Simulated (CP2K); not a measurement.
**BLYP-D3(BJ)/DZVP-MOLOPT-SR-GTH (core potential) run of BHOF2 (difluorohydroxyborane)**

What is the vertical singlet–triplet gap of BHOF2 (difluorohydroxyborane) at BLYP-D3(BJ)/DZVP-MOLOPT-SR-GTH (core potential)? 

Program for the calculation: CP2K 2026.2.

3 further runs of the same task are left out: 2 that didn't finish, 1 set aside as unsound or not needed.

## 1. The system as given

BHOF2: 5 atoms, total charge 0, spin state singlet. As SMILES, `OB(F)F`. The shape is that of a PBE0-D4/def2-TZVP optimisation.

Bond lengths: O1–B2 1.345 Å, B2–F3 1.317 Å, B2–F4 1.327 Å, O1–H5 0.960 Å. Angles: O1–B2–F3 119.5°, O1–B2–F4 122.2°, F3–B2–F4 118.3°, B2–O1–H5 113.5°.

## 2. A single-point energy at BLYP-D3(BJ)/DZVP-MOLOPT-SR-GTH (core potential)

gas.inp

```
&FORCE_EVAL
    METHOD QS
    &DFT
        BASIS_SET_FILE_NAME BASIS_MOLOPT
        POTENTIAL_FILE_NAME GTH_POTENTIALS
        &QS
            METHOD GPW
            EPS_DEFAULT 1.0E-10
        &END QS
        ! real-space grids
        &MGRID
            CUTOFF 400
            REL_CUTOFF 50
            NGRIDS 4
        &END MGRID
        ! no periodic images
        &POISSON
            PERIODIC NONE
            POISSON_SOLVER MULTIPOLE
        &END POISSON
        &SCF
            SCF_GUESS ATOMIC
            EPS_SCF 1.0E-06
            MAX_SCF 50
            &OT
                MINIMIZER DIIS
                PRECONDITIONER FULL_SINGLE_INVERSE
            &END OT
            &OUTER_SCF
                EPS_SCF 1.0E-06
                MAX_SCF 10
            &END OUTER_SCF
        &END SCF
        &XC
            &XC_FUNCTIONAL BLYP
            &END XC_FUNCTIONAL
            &VDW_POTENTIAL
                POTENTIAL_TYPE PAIR_POTENTIAL
                &PAIR_POTENTIAL
                    TYPE DFTD3(BJ)
                    PARAMETER_FILE_NAME dftd3.dat
                    REFERENCE_FUNCTIONAL BLYP
                    R_CUTOFF 15
                &END PAIR_POTENTIAL
            &END VDW_POTENTIAL
        &END XC
        &PRINT
            &MOMENTS
                PERIODIC F
                REFERENCE COM
                MAX_MOMENT 1
            &END MOMENTS
            &MO_CUBES
                NLUMO 3
                NHOMO -1
                WRITE_CUBE F
            &END MO_CUBES
            &HIRSHFELD OFF
            &END HIRSHFELD
        &END PRINT
    &END DFT
    &SUBSYS
        &CELL
            ABC 8.2 9.4 8.9
            PERIODIC NONE
        &END CELL
        &COORD
            UNIT bohr
            O      0.0730001     1.8911434     0.3293982
            B      0.1998574    -0.6471556     0.2592893
            F      1.3814465    -1.8649329     2.0800215
            F     -0.8305913    -1.9878596    -1.5936627
            H     -0.8237127     2.6088047    -1.0750274
        &END COORD
        &TOPOLOGY
            &CENTER_COORDINATES
            &END CENTER_COORDINATES
        &END TOPOLOGY
        &KIND O
            BASIS_SET DZVP-MOLOPT-SR-GTH-q6
            POTENTIAL GTH-BLYP-q6
        &END KIND
        &KIND B
            BASIS_SET DZVP-MOLOPT-SR-GTH-q3
            POTENTIAL GTH-BLYP-q3
        &END KIND
        &KIND F
            BASIS_SET DZVP-MOLOPT-SR-GTH-q7
            POTENTIAL GTH-BLYP-q7
        &END KIND
        &KIND H
            BASIS_SET DZVP-MOLOPT-SR-GTH-q1
            POTENTIAL GTH-BLYP-q1
        &END KIND
    &END SUBSYS
&END FORCE_EVAL

&GLOBAL
    PROJECT gas
    RUN_TYPE ENERGY
    PRINT_LEVEL MEDIUM
&END GLOBAL
```

Command:

```sh
OMP_NUM_THREADS=1 cp2k.psmp -i gas.inp -o gas.out
```

The program printed:

```text
CP2K| version string:                                       CP2K version 2026.2
[...]
 GLOBAL| Method name                                                        CP2K
[...]
 GLOBAL| Run type                                                         ENERGY
[...]
 DFT| Spin restricted Kohn-Sham (RKS) calculation                            RKS
 DFT| Multiplicity                                                             1
[...]
 DFT| Charge                                                                   0
[...]
 FUNCTIONAL| BECKE88:
 FUNCTIONAL| LYP:
[...]
 QS| Method:                                                                 GPW
[...]
 QS| Density cutoff [a.u.]:                                                200.0
[...]
 QS| Relative density cutoff [a.u.]:                                        25.0
[...]
                             - Atoms:                                          5
[...]
                             - Spherical basis functions:                     57
[...]
 Number of electrons:                                                         24
[...]
     1 OT DIIS     0.80E-01    0.6     0.18796342       -65.2805332320 -6.53E+01
[...]
    43 OT DIIS     0.80E-01    0.6     0.00000095       -68.0694358083 -1.34E-10
  *** SCF run converged in    43 steps ***
[...]
  Overlap energy of the core charge distribution:               0.00000386541000
  Self energy of the core charge distribution:               -178.39715917782777
  Core Hamiltonian energy:                                     51.01848930776350
  Hartree energy:                                              73.62615434603235
  Exchange-correlation energy:                                -14.31324603195511
  Dispersion energy:                                           -0.00367811770651
  Total energy:                                               -68.06943580828354
[...]
                     Mulliken Population Analysis
 #  Atom  Element  Kind  Atomic population                           Net charge
       1     O        1          6.196133                             -0.196133
       2     B        2          2.538742                              0.461258
       3     F        3          7.198525                             -0.198525
       4     F        3          7.215085                             -0.215085
       5     H        4          0.851515                              0.148485
 # Total charge                             24.000000                  0.000000
[...]
  Dipole moment [Debye]
    X= -0.8165093E+00 Y=  0.1226073E+01 Z= -0.1211742E+01  Total=      1.9074226
[...]
 HOMO - LUMO gap [eV] :    9.326829
 ENERGY| Total FORCE_EVAL ( QS ) energy [hartree]            -68.069435808283544
[...]
```

Wall time 26 s (1 thread of Arm Neoverse V1, shared host); peak memory 0.61 GiB.

## 3. The triplet at the same level

molecule.inp

```
&GLOBAL
  PROJECT_NAME molecule
  RUN_TYPE ENERGY
  PRINT_LEVEL MEDIUM
&END GLOBAL
&FORCE_EVAL
  METHOD QS
  &DFT
    BASIS_SET_FILE_NAME BASIS_MOLOPT
    POTENTIAL_FILE_NAME GTH_POTENTIALS
    CHARGE 0
    MULTIPLICITY 3
    UNRESTRICTED_KOHN_SHAM T
    &QS
      METHOD GPW
      EPS_DEFAULT 1.0E-10
    &END QS
    &MGRID
      CUTOFF 400
      REL_CUTOFF 50
      NGRIDS 4
    &END MGRID
    &POISSON
      PERIODIC NONE
      POISSON_SOLVER MULTIPOLE
    &END POISSON
    &SCF
      SCF_GUESS ATOMIC
      EPS_SCF 1.0E-06
      MAX_SCF 50
      &OT ON
        MINIMIZER DIIS
        PRECONDITIONER FULL_SINGLE_INVERSE
      &END OT
      &OUTER_SCF
        EPS_SCF 1.0E-06
        MAX_SCF 8
      &END OUTER_SCF
    &END SCF
    &XC
      &XC_FUNCTIONAL BLYP
      &END XC_FUNCTIONAL
      &VDW_POTENTIAL
        POTENTIAL_TYPE PAIR_POTENTIAL
        &PAIR_POTENTIAL
          TYPE DFTD3(BJ)
          PARAMETER_FILE_NAME dftd3.dat
          REFERENCE_FUNCTIONAL BLYP
          R_CUTOFF 15
        &END PAIR_POTENTIAL
      &END VDW_POTENTIAL
    &END XC
    &PRINT
      &MOMENTS
        PERIODIC F
        REFERENCE COM
        MAX_MOMENT 1
      &END MOMENTS
      &MO_CUBES
        NLUMO 1
        NHOMO -1
        WRITE_CUBE F
      &END MO_CUBES
      &HIRSHFELD OFF
      &END HIRSHFELD
    &END PRINT
  &END DFT
  &SUBSYS
    &CELL
      ABC [angstrom] 8.2 9.4 8.9
      PERIODIC NONE
    &END CELL
    &COORD
      O      3.992880     5.536455     4.495625
      B      4.060010     4.193245     4.458525
      F      4.685280     3.548825     5.422015
      F      3.514720     3.483775     3.477985
      H      3.518360     5.916225     3.752435
    &END COORD
    &KIND O
      BASIS_SET DZVP-MOLOPT-SR-GTH-q6
      POTENTIAL GTH-BLYP-q6
    &END KIND
    &KIND B
      BASIS_SET DZVP-MOLOPT-SR-GTH-q3
      POTENTIAL GTH-BLYP-q3
    &END KIND
    &KIND F
      BASIS_SET DZVP-MOLOPT-SR-GTH-q7
      POTENTIAL GTH-BLYP-q7
    &END KIND
    &KIND H
      BASIS_SET DZVP-MOLOPT-SR-GTH-q1
      POTENTIAL GTH-BLYP-q1
    &END KIND
  &END SUBSYS
&END FORCE_EVAL
```

Command:

```sh
OMP_NUM_THREADS=1 cp2k.psmp -i molecule.inp -o molecule.out
```

The program printed:

```text
CP2K| version string:                                       CP2K version 2026.2
[...]
 GLOBAL| Method name                                                        CP2K
[...]
 GLOBAL| Run type                                                         ENERGY
[...]
 DFT| Spin unrestricted (spin-polarized) Kohn-Sham calculation               UKS
 DFT| Multiplicity                                                             3
[...]
 DFT| Charge                                                                   0
[...]
 FUNCTIONAL| BECKE88:
 FUNCTIONAL| LYP:
[...]
 QS| Method:                                                                 GPW
[...]
 QS| Density cutoff [a.u.]:                                                200.0
[...]
 QS| Relative density cutoff [a.u.]:                                        25.0
[...]
                             - Atoms:                                          5
[...]
                             - Spherical basis functions:                     57
[...]
 Number of electrons:                                                         13
[...]
     1 OT DIIS     0.80E-01    1.1     0.10608180       -65.3556412613 -6.54E+01
[...]
     7 OT DIIS     0.80E-01    1.2     0.00000068       -67.7371507271 -7.00E-10
  *** SCF run converged in     7 steps ***
[...]
  Overlap energy of the core charge distribution:               0.00000386540830
  Self energy of the core charge distribution:               -178.39715917782777
  Core Hamiltonian energy:                                     51.34033497738706
  Hartree energy:                                              73.60360109122577
  Exchange-correlation energy:                                -14.28025336558006
  Dispersion energy:                                           -0.00367811768963
  Total energy:                                               -67.73715072707633
[...]
                     Mulliken Population Analysis
 #  Atom  Element  Kind  Atomic population (alpha,beta) Net charge  Spin moment
       1     O        1         3.300000     2.615292     0.084707     0.684708
       2     B        2         1.969863     1.040013    -0.009876     0.929850
       3     F        3         3.663703     3.451730    -0.115434     0.211973
       4     F        3         3.668557     3.477319    -0.145876     0.191238
       5     H        4         0.397877     0.415646     0.186478    -0.017769
 # Total charge and spin       13.000000    11.000000     0.000000     2.000000
[...]
  Dipole moment [Debye]
    X= -0.9054579E+00 Y=  0.3153840E+01 Z= -0.1264570E+01  Total=      3.5164893
[...]
 HOMO - LUMO gap [eV] :    0.184045
 ENERGY| Total FORCE_EVAL ( QS ) energy [hartree]            -67.737150727076326
[...]
```

Wall time 2.1 min (1 thread of Arm Neoverse V1, shared host); peak memory 0.76 GiB.

## 4. Outcome

At BLYP-D3(BJ)/DZVP-MOLOPT-SR-GTH (core potential):

| quantity | value |
| --- | --- |
| singlet: total energy | -68.06944 Eh |
| singlet: dipole moment | 1.91 D |
| singlet: HOMO energy | -8.85 eV |
| singlet: LUMO energy | 0.48 eV |
| singlet: HOMO–LUMO gap | 9.33 eV |
| singlet: dispersion energy | -9.66 kJ/mol |
| triplet: total energy | -67.73715 Eh |
| triplet: dipole moment | 3.52 D |
| triplet: HOMO energy (highest over α and β) | -0.28 eV |
| triplet: dispersion energy | -9.66 kJ/mol |
| triplet: ⟨S²⟩ | 2.005 |
| vertical energy of the triplet above the singlet | 9.042 eV |

At this shape the triplet lies 9.04 eV (209 kcal/mol) above the singlet.
